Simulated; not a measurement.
# CsBa3: a trial structure relaxed

Where does CsBa3 go from the start given, A15 type (Pm-3n, No. 223)?

Program: an electronic-structure code. Level of theory: DFT PBE, scalar-relativistic, plane waves, PAW. These are calculated values, not measurements.

1 further run of the same task is left out (it didn't finish).

## 1. The structure to begin with

The structure is cubic, space group Pm-3n (No. 223). Conventional cell: a = 8.019 Å, b = 8.019 Å, c = 8.019 Å, α = 90.00°, β = 90.00°, γ = 90.00°. Around Cs (site symmetry m-3) lie 12 Ba at 4.48 Å. Ba (site symmetry -4m2) is surrounded by 2 Ba at 4.01 Å and 4 Cs at 4.48 Å.

As a file:

```xyz
8
Lattice="8.0188 0.0000 0.0000 0.0000 8.0188 0.0000 0.0000 0.0000 8.0188" Properties=species:S:1:pos:R:3 pbc="T T T"
Cs    0.0000    0.0000    0.0000
Cs    4.0094    4.0094    4.0094
Ba    0.0000    4.0094    2.0047
Ba    0.0000    4.0094    6.0141
Ba    2.0047    0.0000    4.0094
Ba    6.0141    0.0000    4.0094
Ba    4.0094    6.0141    0.0000
Ba    4.0094    2.0047    0.0000
```

## 2. Quick check of gap, pressure and forces

input.yaml reads:

```yaml
crystal:
  lattice:
    - [8.0188119362, 0.0, 0.0]
    - [0.0, 8.0188119362, 0.0]
    - [0.0, 0.0, 8.0188119362]
  atoms:
    - { symbol: Cs, position: [0.0, 0.0, 0.0] }
    - { symbol: Cs, position: [0.5, 0.5, 0.5] }
    - { symbol: Ba, position: [0.0, 0.5, 0.25] }
    - { symbol: Ba, position: [0.0, 0.5, 0.75] }
    - { symbol: Ba, position: [0.25, 0.0, 0.5] }
    - { symbol: Ba, position: [0.75, 0.0, 0.5] }
    - { symbol: Ba, position: [0.5, 0.75, 0.0] }
    - { symbol: Ba, position: [0.5, 0.25, 0.0] }
basis:
  ecutwfc: 420
kpoints:
  mp_grid: { grid: [2, 2, 2] }
hamiltonian:
  xc: pbe
scf:
  occupations: { method: gaussian, width: 0.1 }
  lower_state_search: "off"
output:
  forces: true
  stress: true
  eigenvalues: true
```

Launch:

```sh
$ dft run input.yaml --threads 1 --pin off --max-ram 2560MiB --backend cpu --events-out ev --progress --plain --runs-dir out
```

Output (excerpt; [...] marks lines left out):

```text
Warning: RAYON_NUM_THREADS=1 ignored (pool sized by the plan → 1); use --threads N
[...]
Pseudopotentials: kind: paw
Pseudopotential: Cs, paw, valence charge 9, recommended cutoff 420 eV (normal), Cs.paw
Pseudopotential: Ba, paw, valence charge 10, recommended cutoff 420 eV (normal), Ba.paw
Functional definition: PBE
[...]
Crystal: 8 atoms, lattice volume = 515.620 Å³
Basis set: ecut = 420 eV, 10059 PW (Γ), exchange–correlation on 108×108×108 points (8 copies of the dense FFT grid, shifted against one another)
Bands: 47, of which v1, the nominal top of the filled ones, is band 39 counted from 1 (38 counted from 0)
Symmetry: 48 space group operations
Space group: Pm-3n (ITA 223), of the structure as read, at distance tolerance 8.0e-5 Å
k-points: 4 of 8
[...]
SCF iter   1: F=—  HF=-47037.418395 eV  |F-HF|=—  |Δ(HF+E_count)|=         —  Δρ=1.17e-3  dr2=1.72e-2  ethr=1.77e-3  ⟨swp⟩=15.8  Hψ=1210  notcnv=0
[...]
SCF iter   7: F=-47037.417064 eV  HF=-47037.417064 eV  |F-HF|=9.46e-10  |Δ(HF+E_count)|=   3.22e-8  Δρ=7.05e-7  dr2=4.82e-9  ethr=1.28e-10  ⟨swp⟩=12.8  Hψ=1050  notcnv=0
[...]
SCF converged after 7 iterations
Free energy (F): -47037.417064 eV
[...]
E sigma→0 (E₀):  -47037.378837 eV
Entropy (-TS):   -0.076455 eV (-9.557 meV/atom)
Fermi energy:    5.547918 eV
[...]
--- Forces (eV/Å), atoms counted from 1 ---
  atom   1  Cs    -0.00000000     0.00000000     0.00000000
  atom   2  Cs    -0.00000000    -0.00000000     0.00000000
  atom   3  Ba     0.00000000    -0.00000000    -0.00000000
  atom   4  Ba     0.00000000    -0.00000000     0.00000000
  atom   5  Ba     0.00000000     0.00000000     0.00000000
  atom   6  Ba     0.00000000    -0.00000000    -0.00000000
  atom   7  Ba     0.00000000    -0.00000000    -0.00000000
  atom   8  Ba     0.00000000     0.00000000    -0.00000000
[...]
--- Stress (GPa, compression-positive) ---
        0.477066       0.000000       0.000000
        0.000000       0.477066       0.000000
        0.000000       0.000000       0.477066
  P = ⅓ Tr σ = 0.4771 GPa (4.771 kbar)
--- Band table (eV) ---
[...]
```

Wall time 3.5 s (1 thread of Intel Xeon 6975P-C (Granite Rapids), shared host); peak memory 0.62 GiB.

The probe gives pressure 0.5 GPa, largest force 0.00 eV/Å, gap on this mesh none (metal). By this gap the next run takes a mesh of 6×6×6.

## 3. The relaxation

Edit input.yaml of step 2 so:

```diff
@@ -17,3 +17,3 @@
 kpoints:
-  mp_grid: { grid: [2, 2, 2] }
+  mp_grid: { grid: [6, 6, 6] }
 hamiltonian:
@@ -22,3 +22,2 @@
   occupations: { method: gaussian, width: 0.1 }
-  lower_state_search: "off"
 output:
@@ -27 +26,6 @@
   eigenvalues: true
+relax:
+  adjacent_minimum: "off"
+  f_tol: 0.01
+  max_steps: 80
+  cell: { stress_tol: 0.05 }
```

Launch:

```sh
$ dft run input.yaml --threads 1 --pin off --max-ram 2560MiB --backend cpu --events-out ev --progress --plain --runs-dir out
```

Output (excerpt; [...] marks lines left out):

```text
Warning: RAYON_NUM_THREADS=1 ignored (pool sized by the plan → 1); use --threads N
[...]
[... 4 set-up lines as earlier in the session ...]
[...]
Crystal: 8 atoms, lattice volume = 515.620 Å³
Basis set: ecut = 420 eV, 10059 PW (Γ), exchange–correlation on 108×108×108 points (8 copies of the dense FFT grid, shifted against one another)
Bands: 47, of which v1, the nominal top of the filled ones, is band 39 counted from 1 (38 counted from 0)
[... 2 set-up lines as earlier in the session ...]
k-points: 20 of 216
[...]
SCF iter   1: F=—  HF=-47037.397760 eV  |F-HF|=—  |Δ(HF+E_count)|=         —  Δρ=1.12e-3  dr2=1.25e-2  ethr=1.77e-3  ⟨swp⟩=15.0  Hψ=6021  notcnv=0
[...]
  cell:  # Å, volume = 562.5336 Å³
    - [8.254982257764107, 1.925929944387236e-33, -2.5679065925163143e-34]
    - [1.925929944387236e-33, 8.254982257764107, 0.0]
    - [-1.2839532962581573e-33, 0.0, 8.254982257764107]
  atoms:
    - { symbol: Cs, position: [1.3272251805431833e-34, -4.72847425301907e-35, -7.755698510242918e-36] }
    - { symbol: Cs, position: [0.49999999999999994, 0.49999999999999994, 0.49999999999999994] }
    - { symbol: Ba, position: [-3.7402481525203754e-35, 0.49999999999999994, 0.24999999999999997] }
    - { symbol: Ba, position: [-2.1390716858895827e-35, 0.49999999999999994, 0.7499999999999998] }
    - { symbol: Ba, position: [0.24999999999999997, -4.328180136361371e-35, 0.49999999999999994] }
    - { symbol: Ba, position: [0.7499999999999998, 7.680643363369604e-35, 0.49999999999999994] }
    - { symbol: Ba, position: [0.49999999999999994, 0.7499999999999998, -1.7512867603774355e-36] }
    - { symbol: Ba, position: [0.49999999999999994, 0.24999999999999997, -1.7512867603774355e-36] }
```

It took 99 s on 1 thread of Intel Xeon 6975P-C (Granite Rapids), shared host; peak memory 0.94 GiB.

Step by step:

```csv
step,E - E(step 1) (eV/cell),largest force component (eV/Å),pressure (GPa),volume (Å³)
1,0.0000,0.0000,0.62,515.62
2,-0.0391,0.0000,0.46,527.22
3,-0.0913,0.0000,0.03,562.53
4,-0.0916,0.0000,0.03,562.53
```

Step 1 is the start. Step 4 repeats the geometry before it on a plane-wave basis chosen anew for that cell, so its energy need not be comparable with the rows above.

|  | before | after | change |
| --- | --- | --- | --- |
| a (Å) | 8.019 | 8.255 | +2.9 % |
| b (Å) | 8.019 | 8.255 | +2.9 % |
| c (Å) | 8.019 | 8.255 | +2.9 % |
| volume (Å³/atom) | 64.45 | 70.32 | +9.1 % |
| shortest distance (Å) | 4.009 | 4.127 | +2.9 % |
| space group (0.01 Å) | Pm-3n | Pm-3n | same |

Forces and stress were held to the start's 48 operations: a distortion of lower symmetry was not tested.

## 4. A run with other settings

Edit input.yaml of step 3 so:

```diff
@@ -2,5 +2,5 @@
   lattice:
-    - [8.0188119362, 0.0, 0.0]
-    - [0.0, 8.0188119362, 0.0]
-    - [0.0, 0.0, 8.0188119362]
+    - [8.2549822578, 0.0, 0.0]
+    - [0.0, 8.2549822578, 0.0]
+    - [0.0, 0.0, 8.2549822578]
   atoms:
@@ -22,10 +22,6 @@
   occupations: { method: gaussian, width: 0.1 }
+  convergence: { dr2_threshold: 0.0001 }
 output:
   forces: true
+  eigenvalues: true
   stress: true
-  eigenvalues: true
-relax:
-  adjacent_minimum: "off"
-  f_tol: 0.01
-  max_steps: 80
-  cell: { stress_tol: 0.05 }
```

Launch:

```sh
$ dft run input.yaml --threads 1 --pin off --max-ram 2560MiB --backend cpu --events-out ev --progress --plain --runs-dir out
```

Output (excerpt; [...] marks lines left out):

```text
Warning: scf.convergence.dr2_threshold = 1e-4 eV is looser than this run's default, which is 1e-7 eV or tighter. The error in the forces grows as the threshold's square root, so leave the key out unless less accurate forces are enough
Warning: output.stress: scf.convergence.dr2_threshold = 1e-4 eV is looser than the 8e-10 eV advised for a printed stress (1e-10 eV for each atom of the cell: 8). What an SCF threshold leaves in a stress goes as its square root, and in the free energy as the threshold itself, and one [...]
Warning: RAYON_NUM_THREADS=1 ignored (pool sized by the plan → 1); use --threads N
[...]
[... 4 set-up lines as earlier in the session ...]
[...]
Crystal: 8 atoms, lattice volume = 562.534 Å³
Basis set: ecut = 420 eV, 11067 PW (Γ), exchange–correlation on 120×120×120 points (8 copies of the dense FFT grid, shifted against one another)
Bands: 47, of which v1, the nominal top of the filled ones, is band 39 counted from 1 (38 counted from 0)
[...]
k-points: 20 of 216
[...]
SCF iter   1: F=—  HF=-47037.489032 eV  |F-HF|=—  |Δ(HF+E_count)|=         —  Δρ=9.74e-4  dr2=8.99e-3  ethr=1.77e-3  ⟨swp⟩=15.4  Hψ=5847  notcnv=0
[...]
SCF iter   6: F=-47037.489708 eV  HF=-47037.489708 eV  |F-HF|=3.09e-9  |Δ(HF+E_count)|=   2.93e-7  Δρ=2.98e-6  dr2=1.22e-7  ethr=1.49e-9  ⟨swp⟩=10.2  Hψ=4393  notcnv=0
[...]
SCF converged after 6 iterations
Free energy (F): -47037.489708 eV
[...]
E sigma→0 (E₀):  -47037.450200 eV
Entropy (-TS):   -0.079017 eV (-9.877 meV/atom)
Fermi energy:    4.925830 eV
[...]
--- Forces (eV/Å), atoms counted from 1 ---
  atom   1  Cs     0.00000000     0.00000000    -0.00000000
  atom   2  Cs     0.00000000    -0.00000000    -0.00000000
  atom   3  Ba     0.00000000     0.00000000    -0.00000000
  atom   4  Ba     0.00000000    -0.00000000     0.00000000
  atom   5  Ba     0.00000000    -0.00000000     0.00000000
  atom   6  Ba     0.00000000     0.00000000     0.00000000
  atom   7  Ba     0.00000000     0.00000000     0.00000000
  atom   8  Ba    -0.00000000     0.00000000     0.00000000
[...]
--- Stress (GPa, compression-positive) ---
        0.033510       0.000000       0.000000
       -0.000000       0.033510       0.000000
        0.000000       0.000000       0.033510
  P = ⅓ Tr σ = 0.0335 GPa (0.335 kbar)
--- Band table (eV; the first three rows and the last of 20) ---
[...]
```

Wall time 24 s (1 thread of Intel Xeon 6975P-C (Granite Rapids), shared host); peak memory 0.91 GiB.

## 5. Checking the result

This run ends as converged, with warnings (force scf threshold loose, stress scf threshold loose). Its log warns: «scf.convergence.dr2_threshold = 1e-4 eV is looser than this run's default, which is 1e-7 eV or tighter. The error in the forces grows as the threshold's square root ...»

The threshold asked is loose, but the program put off the close and ended at dr2 = 1.2e-7, so little accuracy was lost here.

The way back: delete scf.convergence.dr2_threshold (the default then holds).

| run | ending | energy change | pressure (GPa) | gap (eV) | force (eV/Å) | cycles | time |
| --- | --- | --- | --- | --- | --- | --- | --- |
| step 3 | converged | 0 | 0.0 | 0.00 | 0.00 | - | 99 s |
| altered | converged | 0.0 meV/atom | 0.0 | 0.00 | 0.00 | 6 | 24 s |

With the changed convergence setting the energy agrees within 0.5 meV/atom.

## 6. Relaxation repeated from the new cell

Edit input.yaml of step 3 so:

```diff
@@ -2,5 +2,5 @@
   lattice:
-    - [8.0188119362, 0.0, 0.0]
-    - [0.0, 8.0188119362, 0.0]
-    - [0.0, 0.0, 8.0188119362]
+    - [8.2549822578, 0.0, 0.0]
+    - [0.0, 8.2549822578, 0.0]
+    - [0.0, 0.0, 8.2549822578]
   atoms:
```

Launch:

```sh
$ dft run input.yaml --threads 1 --pin off --max-ram 2560MiB --backend cpu --events-out ev --progress --plain --runs-dir out
```

Output (excerpt; [...] marks lines left out):

```text
Warning: RAYON_NUM_THREADS=1 ignored (pool sized by the plan → 1); use --threads N
[...]
[... 4 set-up lines as earlier in the session ...]
[...]
Crystal: 8 atoms, lattice volume = 562.534 Å³
Basis set: ecut = 420 eV, 11067 PW (Γ), exchange–correlation on 120×120×120 points (8 copies of the dense FFT grid, shifted against one another)
Bands: 47, of which v1, the nominal top of the filled ones, is band 39 counted from 1 (38 counted from 0)
[... 1 set-up line as earlier in the session ...]
Space group: Pm-3n (ITA 223), of the structure as read, at distance tolerance 8.3e-5 Å
k-points: 20 of 216
[...]
SCF iter   1: F=—  HF=-47037.489032 eV  |F-HF|=—  |Δ(HF+E_count)|=         —  Δρ=9.74e-4  dr2=8.99e-3  ethr=1.77e-3  ⟨swp⟩=15.4  Hψ=5847  notcnv=0
[...]
  atom   8  Ba    -0.00000000    -0.00000000     0.00000000
[...]
--- Stress (GPa, compression-positive) ---
        0.033471      -0.000000      -0.000000
        0.000000       0.033471      -0.000000
        0.000000      -0.000000       0.033471
  P = ⅓ Tr σ = 0.0335 GPa (0.335 kbar)
--- Band table (eV; the first three rows and the last of 20) ---
[...]
--- Relaxed structure (1 steps of the walk, 1 accepted, 1 SCFs on fresh bases) ---
  F+E_penalty+E_count = -47037.48970837 eV   max|allowed force component| = 8.656e-18 eV/Å   (the final SCF, on the basis selected at the relaxed cell)
  cell:  # Å, volume = 562.5336 Å³
    - [8.2549822578, 0.0, 0.0]
    - [0.0, 8.2549822578, 0.0]
    - [0.0, 0.0, 8.2549822578]
  atoms:
    - { symbol: Cs, position: [0.0, 0.0, 0.0] }
    - { symbol: Cs, position: [0.5, 0.5, 0.5] }
    - { symbol: Ba, position: [0.0, 0.5, 0.25] }
    - { symbol: Ba, position: [0.0, 0.5, 0.75] }
    - { symbol: Ba, position: [0.25, 0.0, 0.5] }
    - { symbol: Ba, position: [0.75, 0.0, 0.5] }
    - { symbol: Ba, position: [0.5, 0.75, 0.0] }
    - { symbol: Ba, position: [0.5, 0.25, 0.0] }
```

It took 47 s on 1 thread of Intel Xeon 6975P-C (Granite Rapids), shared host; peak memory 0.94 GiB.

Step by step:

```csv
step,E - E(step 1) (eV/cell),largest force component (eV/Å),pressure (GPa),volume (Å³)
1,0.0000,0.0000,0.03,562.53
2,0.0000,0.0000,0.03,562.53
```

Step 1 is the start. Step 2 repeats the geometry before it on a plane-wave basis chosen anew for that cell, so its energy need not be comparable with the rows above.

|  | before | after | change |
| --- | --- | --- | --- |
| a (Å) | 8.255 | 8.255 | 0.0 % |
| b (Å) | 8.255 | 8.255 | 0.0 % |
| c (Å) | 8.255 | 8.255 | 0.0 % |
| volume (Å³/atom) | 70.32 | 70.32 | 0.0 % |
| shortest distance (Å) | 4.127 | 4.127 | 0.0 % |
| space group (0.01 Å) | Pm-3n | Pm-3n | same |

Forces and stress were held to the start's 48 operations: a distortion of lower symmetry was not tested.

## 7. Results

Formation energies count from the elements, computed with the same settings in runs not shown here.

```
                          quantity                                                                      value
                              cell  a = 8.255 Å, b = 8.255 Å, c = 8.255 Å, α = 90.00°, β = 90.00°, γ = 90.00°
                       space group                                                            Pm-3n (No. 223)
                            volume                                                              70.32 Å³/atom
                   gap on the mesh                                                               none (metal)
formation energy from the elements                                                             +0.164 eV/atom
```

In words: The space group stayed Pm-3n, and from the first guess the volume went from 64.45 to 70.32 Å³/atom. The formation energy of +0.16 eV/atom is positive, so the elements lie lower than this structure; another structure of the compound can lie lower.
